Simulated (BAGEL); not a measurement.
# A workflow on singlet InSiH3OF+

Wanted: the energy (singlet InSiH3OF+, HF/ANO-RCC-VDZP), then a single-point energy (doublet InSiH3OF, NEVPT2(3,3)/ANO-RCC-VDZP) of FH3InOSi. 

The results are computed with BAGEL 1.2.2.

### Step 1. Starting point

InSiH3OF+ has 7 atoms, charge +1, and is taken as a singlet. SMILES of the parent species: `[F][In][O][SiH3]`. The Si4–H5 distance was set to 2.380 Å, away from the relaxed value. That shape belongs to the parent species and isn't relaxed for this state. At this shape a bond of the SMILES string is far longer than usual.

Bond lengths: F1–In2 1.963 Å, In2–O3 1.987 Å, O3–Si4 1.637 Å, Si4–H6 1.490 Å, Si4–H7 1.490 Å. Angles: F1–In2–O3 115.7°, In2–O3–Si4 134.9°, O3–Si4–H6 111.6°, O3–Si4–H7 111.5°, H6–Si4–H7 107.9°. A long bond or contact: Si4–H5 2.380 Å.

### Step 2. The energy at HF/ANO-RCC-VDZP (DKH2, density fitting with AutoAux) (run 1)

Contents of job.json:

```json
{ "bagel" : [

{
  "title" : "molecule",
  "basis" : "ano-rcc-vdzp.json",
  "df_basis" : "ano-rcc-vdzp-autoaux.json",
  "dkh" : true,
  "geometry" : [
    { "atom" : "F", "xyz" : [ -0.12653417, -5.74568961,  4.69504156 ] },
    { "atom" : "In", "xyz" : [ -1.31271526, -5.36944513,  1.20131590 ] },
    { "atom" : "O", "xyz" : [ -0.77263153, -1.99307147, -0.34996027 ] },
    { "atom" : "Si", "xyz" : [  0.47874511,  0.67219826,  0.60038300 ] },
    { "atom" : "H", "xyz" : [  0.14343021,  3.66039950, -2.74520514 ] },
    { "atom" : "H", "xyz" : [ -0.85351181,  1.69283934,  2.86181825 ] },
    { "atom" : "H", "xyz" : [  3.19749408,  0.35907064,  1.26424378 ] }
  ]
},
{ "title" : "hf", "charge" : 1 },
{ "title" : "print", "file" : "orbitals.molden", "orbitals" : true }

]}
```

The basis set ANO-RCC-VDZP is read from a file made from the Basis Set Exchange's data (not shown).

Started as:

```bash
$ BAGEL_NUM_THREADS=1 BAGEL job.json > job.out
```

Output:

```text
* using 1 threads per process

  ===============================================================
  ===============================================================

  *** Geometry ***

  { "atom" : "F", "xyz" : [     -0.126534,     -5.745690,      4.695042 ] },
  { "atom" : "In", "xyz" : [     -1.312715,     -5.369445,      1.201316 ] },
  { "atom" : "O", "xyz" : [     -0.772632,     -1.993071,     -0.349960 ] },
  { "atom" : "Si", "xyz" : [      0.478745,      0.672198,      0.600383 ] },
  { "atom" : "H", "xyz" : [      0.143430,      3.660400,     -2.745205 ] },
  { "atom" : "H", "xyz" : [     -0.853512,      1.692839,      2.861818 ] },
  { "atom" : "H", "xyz" : [      3.197494,      0.359071,      1.264244 ] },

  Number of auxiliary basis functions:     1186

  Since a DF basis is specified, we compute 2- and 3-index integrals:
    o Being stored without compression. Storage requirement is 0.103 GB

  Number of basis functions:      104
  Number of electrons      :       83

    * METHOD: MOLECULE                             2.99

  *** RHF ***

  === Nuclear Repulsion ===
   435.3964399836

      * DIIS with orbital gradients will be used.

  === RHF iteration (ano-rcc-vdzp.json) ===
      0      -6342.08421999          0.02227456           0.67
      1      -6342.18389674          0.02086912           0.67
      2      -6342.48252519          0.00151540           0.66
      3      -6342.48510285          0.00061875           0.67
      4      -6342.48557762          0.00018363           0.65
      5      -6342.48566993          0.00007217           0.66
      6      -6342.48569532          0.00003508           0.68
      7      -6342.48570125          0.00001437           0.67
      8      -6342.48570206          0.00000768           0.68
      9      -6342.48570228          0.00000368           0.66
     10      -6342.48570236          0.00000230           0.66
     11      -6342.48570238          0.00000099           0.67
     12      -6342.48570238          0.00000042           0.69
     13      -6342.48570238          0.00000021           0.69
     14      -6342.48570238          0.00000014           0.67
     15      -6342.48570238          0.00000007           0.68
     16      -6342.48570238          0.00000004           0.67
     17      -6342.48570238          0.00000002           0.68
     18      -6342.48570238          0.00000001           0.67
     19      -6342.48570238          0.00000001           0.67
    * SCF iteration converged.

    * Permanent dipole moment:
           (    1.043133,     1.900309,     1.106932) a.u.

    * METHOD: HF                                  15.72

    * METHOD: PRINT                                0.03

  ===============================================================
```

It took 19 s on 1 thread of Arm Neoverse V1, shared host; peak memory 0.39 GiB.

### Step 3. Doublet neutral InSiH3OF: a single-point energy at NEVPT2(3,3)/ANO-RCC-VDZP (DKH2, density fitting with AutoAux) (run 2)

Contents of nevpt2.json:

```json
{ "bagel" : [

{
  "title" : "molecule",
  "basis" : "ano-rcc-vdzp.json",
  "df_basis" : "ano-rcc-vdzp-autoaux.json",
  "dkh" : true,
  "geometry" : [
    { "atom" : "F", "xyz" : [ -0.12653417, -5.74568961,  4.69504156 ] },
    { "atom" : "In", "xyz" : [ -1.31271526, -5.36944513,  1.20131590 ] },
    { "atom" : "O", "xyz" : [ -0.77263153, -1.99307147, -0.34996027 ] },
    { "atom" : "Si", "xyz" : [  0.47874511,  0.67219826,  0.60038300 ] },
    { "atom" : "H", "xyz" : [  0.14343021,  3.66039950, -2.74520514 ] },
    { "atom" : "H", "xyz" : [ -0.85351181,  1.69283934,  2.86181825 ] },
    { "atom" : "H", "xyz" : [  3.19749408,  0.35907064,  1.26424378 ] }
  ]
},
{ "title" : "hf", "charge" : 1 },
{ "title" : "casscf", "nstate" : 1, "nact" : 3, "nclosed" : 40, "nspin" : 1, "active" : [41, 42, 45], "maxiter" : 200, "natocc" : true },
{
  "title" : "nevpt2",
  "nstate" : 1,
  "nact" : 3,
  "nclosed" : 40,
  "nspin" : 1,
  "active" : [41, 42, 45],
  "maxiter" : 200,
  "natocc" : true,
  "ncore" : 25
},
{ "title" : "print", "file" : "orbitals.molden", "orbitals" : true }

]}
```

The basis set ANO-RCC-VDZP is read from a file made from the Basis Set Exchange's data (not shown).

Started as:

```bash
$ BAGEL_NUM_THREADS=1 BAGEL nevpt2.json > nevpt2.out
```

Output:

```text
* using 1 threads per process

  ===============================================================
  ===============================================================

  *** Geometry ***

  { "atom" : "F", "xyz" : [     -0.126534,     -5.745690,      4.695042 ] },
  { "atom" : "In", "xyz" : [     -1.312715,     -5.369445,      1.201316 ] },
  { "atom" : "O", "xyz" : [     -0.772632,     -1.993071,     -0.349960 ] },
  { "atom" : "Si", "xyz" : [      0.478745,      0.672198,      0.600383 ] },
  { "atom" : "H", "xyz" : [      0.143430,      3.660400,     -2.745205 ] },
  { "atom" : "H", "xyz" : [     -0.853512,      1.692839,      2.861818 ] },
  { "atom" : "H", "xyz" : [      3.197494,      0.359071,      1.264244 ] },

  Number of auxiliary basis functions:     1186

  Since a DF basis is specified, we compute 2- and 3-index integrals:
    o Being stored without compression. Storage requirement is 0.103 GB

  Number of basis functions:      104
  Number of electrons      :       83

    * METHOD: MOLECULE                             2.99

  *** RHF ***

  === Nuclear Repulsion ===
   435.3964399836

      * DIIS with orbital gradients will be used.

  === RHF iteration (ano-rcc-vdzp.json) ===
      0      -6342.08421999          0.02227456           0.64
      1      -6342.18389674          0.02086912           0.66
      2      -6342.48252519          0.00151540           0.68
      3      -6342.48510285          0.00061875           0.65
      4      -6342.48557762          0.00018363           0.65
      5      -6342.48566993          0.00007217           0.66
      6      -6342.48569532          0.00003508           0.66
      7      -6342.48570125          0.00001437           0.67
      8      -6342.48570206          0.00000768           0.65
      9      -6342.48570228          0.00000368           0.65
     10      -6342.48570236          0.00000230           0.65
     11      -6342.48570238          0.00000099           0.64
     12      -6342.48570238          0.00000042           0.64
     13      -6342.48570238          0.00000021           0.67
     14      -6342.48570238          0.00000014           0.67
     15      -6342.48570238          0.00000007           0.67
     16      -6342.48570238          0.00000004           0.66
     17      -6342.48570238          0.00000002           0.67
     18      -6342.48570238          0.00000001           0.66
     19      -6342.48570238          0.00000001           0.65
    * SCF iteration converged.

    * Permanent dipole moment:
           (    1.043133,     1.900309,     1.106932) a.u.

    * METHOD: HF                                  15.49

  ---------------------------
      CASSCF calculation
  ---------------------------

    ==== Active orbitals : =====
         Orbital 41
         Orbital 42
         Orbital 45
    ============================

    * nstate   :      1
    * nclosed  :     40
    * nact     :      3
    * nvirt    :     61
  === CASSCF iteration (ano-rcc-vdzp.json) ===

    * Using the second-order algorithm

      0  0     -6342.82615138     8.97e-03      0.22

      1  0     -6342.87162219     1.41e-03      2.95

      2  0     -6342.87836684     2.19e-04      2.96

      3  0     -6342.87846505     6.85e-05      2.99

      4  0     -6342.87847052     2.05e-05      3.00

      5  0     -6342.87847096     5.92e-06      3.00

      6  0     -6342.87847100     1.70e-06      2.96

      7  0     -6342.87847100     4.89e-07      2.99

      8  0     -6342.87847100     1.40e-07      2.89

      9  0     -6342.87847100     4.02e-08      2.73

     10  0     -6342.87847100     1.15e-08      2.60

     11  0     -6342.87847100     3.50e-09      2.49

    * Second-order optimization converged. *

     guess   0:   closed 1..                  open .1.

  === FCI iteration ===

      0  0     -6342.83930788     4.79e-02      0.00
      1  0     -6342.87808828     4.34e-03      0.00
      2  0     -6342.87846065     8.28e-04      0.00
      3  0     -6342.87847068     1.05e-04      0.00
      4  0     -6342.87847100     1.70e-05      0.00
      5  0     -6342.87847100     2.63e-06      0.00
      6  0     -6342.87847100     5.35e-07      0.00
      7  0 *   -6342.87847100     5.68e-16      0.00

     * ci vector, state   0, <S^2> = 0.7500
       2a.    -0.9647110924
       .a2    -0.2611415476

    * METHOD: CASSCF                              34.52

    * freezing 25 orbitals

  === DF-NEVPT2 calculation ===

    * 3-index integral transformation done
    * assembly done

      NEVPT2 correlation energy:   -0.8988869679      0.42

          (+0)     -0.7783028058
          (+0)'    -0.0351336518
          (+1)     -0.0232551942
          (+1)'    -0.0036299852
          (+2)     -0.0002995465
          (-1)     -0.0463895617
          (-1)'    -0.0071757837
          (-2)     -0.0047004390

      NEVPT2 total energy:       -6343.7773579698

    * METHOD: NEVPT2                               1.42

    * METHOD: PRINT                                0.03

  ===============================================================
```

It took 55 s on 1 thread of Arm Neoverse V1, shared host; peak memory 0.41 GiB.

### Step 4. Results

| quantity | value |
| --- | --- |
| run 1, HF/ANO-RCC-VDZP: total energy | -6342.48570 Eh |
| run 1, HF/ANO-RCC-VDZP: HOMO energy | -13.27 eV |
| run 1, HF/ANO-RCC-VDZP: LUMO energy | -8.90 eV |
| run 1, HF/ANO-RCC-VDZP: HOMO–LUMO gap | 4.37 eV |
| doublet neutral InSiH3OF: total energy | -6343.77736 Eh |
